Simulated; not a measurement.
**CH4BFSSi: rigid torsion scan in Python**

The task is a rigid torsion scan, for CH4BFSSi.

Program: the Python package of the program. Level of theory: Hartree-Fock/def2-SVP. These are calculated values, not measurements.

## 1. Starting point

Bond lengths: F1–B2 1.451 Å, B2–S3 1.974 Å, B2–C4 1.553 Å, S3–C4 1.674 Å, C4–Si5 1.937 Å, C4–H6 1.082 Å, Si5–H7 1.461 Å, Si5–H8 1.452 Å, Si5–H9 1.530 Å. Angles (14 of 16 angles, heavy atoms first): F1–B2–S3 145.3°, F1–B2–C4 147.9°, S3–B2–C4 55.1°, B2–S3–C4 49.5°, B2–C4–S3 75.3°, B2–C4–Si5 109.5°, S3–C4–Si5 109.5°, B2–C4–H6 119.7°, S3–C4–H6 120.1°, Si5–C4–H6 116.1°, C4–Si5–H7 109.8°, C4–Si5–H8 108.6°, C4–Si5–H9 107.9°, H7–Si5–H8 112.2°.

The script holds or builds the structure itself.

## 2. Script

The input, torsion.py:

```python
"""Energy of CH4BFSSi as one group turns about a bond."""

import dft as az
from ase import Atoms

atoms = Atoms(["F", "B", "S", "C", "Si", "H", "H", "H", "H"], positions=[
    [0.9411, -1.8701, -1.7588],
    [1.2587, -0.8794, -0.747],
    [1.5713, -0.5665, 1.177],
    [0.8262, 0.3956, 0.0269],
    [-1.0913, 0.3651, 0.3011],
    [1.2536, 1.3532, -0.238],
    [-1.5144, -0.9803, 0.6812],
    [-1.7409, 0.8207, -0.9146],
    [-1.4157, 1.3153, 1.4552],
])

# start the scan from a relaxed geometry
first = (
    az.Crystal.molecule_from_ase(atoms).calculation()
    .basis(gaussian="def2-SVP")
    .functional("HF")
    .relax(force_tolerance=0.02, max_steps=80)
)
atoms.positions = first.run().report["positions_ang"]

start = atoms.get_dihedral(1, 3, 4, 6)
energies = {}
for turn in range(0, 121, 20):
    turned = atoms.copy()
    turned.set_dihedral(1, 3, 4, 6, start + turn, indices=[4, 6, 7, 8])
    base = (
        az.Crystal.molecule_from_ase(turned).calculation()
        .basis(gaussian="def2-SVP")
        .functional("HF")
    )
    energies[round((start + turn) % 360)] = base.run().report["free_energy_ev"]
floor = min(energies.values())
print("dihedral B1-C3-Si4-H6 (deg)   E - E(min) (kcal/mol)")
for angle, e in sorted(energies.items()):
    print(f"{angle:8d} {23.060548 * (e - floor):14.3f}  " + "#" * int(30 * (e - floor) / max(max(energies.values()) - floor, 1e-9)))
```

## 3. What the engine is handed

The package turns the script's settings into the engine's input (first run):

```yaml
crystal:
  periodic: [false, false, false]
  atoms:
    - { symbol: F, position_ang: [0.9411, -1.8701, -1.7588] }
    - { symbol: B, position_ang: [1.2587, -0.8794, -0.747] }
    - { symbol: S, position_ang: [1.5713, -0.5665, 1.177] }
    - { symbol: C, position_ang: [0.8262, 0.3956, 0.0269] }
    - { symbol: Si, position_ang: [-1.0913, 0.3651, 0.3011] }
    - { symbol: H, position_ang: [1.2536, 1.3532, -0.238] }
    - { symbol: H, position_ang: [-1.5144, -0.9803, 0.6812] }
    - { symbol: H, position_ang: [-1.7409, 0.8207, -0.9146] }
    - { symbol: H, position_ang: [-1.4157, 1.3153, 1.4552] }
basis:
  gaussian:
    orbitals: def2-SVP
hamiltonian:
  xc: hf
relax:
  f_tol: 0.02
  max_steps: 80
```

## 4. Running it

On the command line:

```bash
> python torsion.py
```

Log:

```text
dihedral B1-C3-Si4-H6 (deg)   E - E(min) (kcal/mol)
      17          0.000
      37          0.547  #######
      57          1.653  ######################
      77          2.219  ##############################
      97          1.682  ######################
     117          0.606  ########
     137          0.062
```

It took 41 s on 1 thread of Arm Neoverse V1, shared host; peak memory 0.26 GiB.

## 5. How the relaxation of run 0 went

Relaxation path:

| step | energy from step 1 (eV) | largest force component (eV/Å) |
| --- | --- | --- |
| 1 | 0.0000 | 4.8122 |
| 2 | -1.5353 | 2.3517 |
| 3 | -1.9827 | 1.9014 |
| 4 | -2.0868 | 0.4087 |
| 5 | -2.0867 | 0.8219 |
| 6 | -2.1069 | 0.0878 |
| 7 | -2.1092 | 0.1149 |
| 8 | -2.1123 | 0.0530 |
| 9 | -2.1127 | 0.0279 |
| 10 | -2.1128 | 0.0317 |
| 11 | -2.1128 | 0.0072 |

Step 1 is the start. Step 5 was tried and not accepted.

Before: Bond lengths: F1–B2 1.451 Å, B2–S3 1.974 Å, B2–C4 1.553 Å, S3–C4 1.674 Å, C4–Si5 1.937 Å, C4–H6 1.082 Å, Si5–H7 1.461 Å, Si5–H8 1.452 Å, Si5–H9 1.530 Å. Angles (14 of 16 angles, heavy atoms first): F1–B2–S3 145.3°, F1–B2–C4 147.9°, S3–B2–C4 55.1°, B2–S3–C4 49.5°, B2–C4–S3 75.3°, B2–C4–Si5 109.5°, S3–C4–Si5 109.5°, B2–C4–H6 119.7°, S3–C4–H6 120.1°, Si5–C4–H6 116.1°, C4–Si5–H7 109.8°, C4–Si5–H8 108.6°, C4–Si5–H9 107.9°, H7–Si5–H8 112.2°.

After: Bond lengths: F1–B2 1.298 Å, B2–S3 1.751 Å, B2–C4 1.525 Å, S3–C4 1.932 Å, C4–Si5 1.887 Å, C4–H6 1.089 Å, Si5–H7 1.480 Å, Si5–H8 1.483 Å, Si5–H9 1.480 Å. Angles (14 of 16 angles, heavy atoms first): F1–B2–S3 143.0°, F1–B2–C4 145.1°, S3–B2–C4 71.9°, B2–S3–C4 48.6°, B2–C4–S3 59.5°, B2–C4–Si5 125.2°, S3–C4–Si5 115.4°, B2–C4–H6 116.5°, S3–C4–H6 111.4°, Si5–C4–H6 115.0°, C4–Si5–H7 109.2°, C4–Si5–H8 108.9°, C4–Si5–H9 110.5°, H7–Si5–H8 109.6°.

Run 0 is this relaxation; the runs after it count from 1.

## 6. Run by run

The 7 runs, in the order started:

```csv
run,turn (°),energy from run 1 (eV),SCF cycles,CPU time (s)
1,0,0.0000,12,1.1
2,20,0.0237,12,1.1
3,40,0.0717,12,1.1
4,60,0.0962,12,1.1
5,80,0.0729,12,1.1
6,100,0.0263,12,1.1
7,120,0.0027,12,1.1
```

## 7. Outcome

```
              quantity     value
         runs compared         7
       range of energy  0.096 eV
lowest point, turn (°)         0
```

In words: The lowest point lies at a turn of 0°, the highest 0.096 eV (9.3 kJ/mol) above it at 60°. The grid can miss the true lowest and highest points, and the rest of the molecule is held rigid. Run 0: The relaxation took 9 moves; the largest shift is 0.571 Å, of atom 1 (F). The scan is rigid and the energies are electronic, in a modest basis. With rigid groups the curve can differ much from the relaxed path, the start wasn't checked as a minimum of this torsion, and equivalent turns needn't return to the same energy.
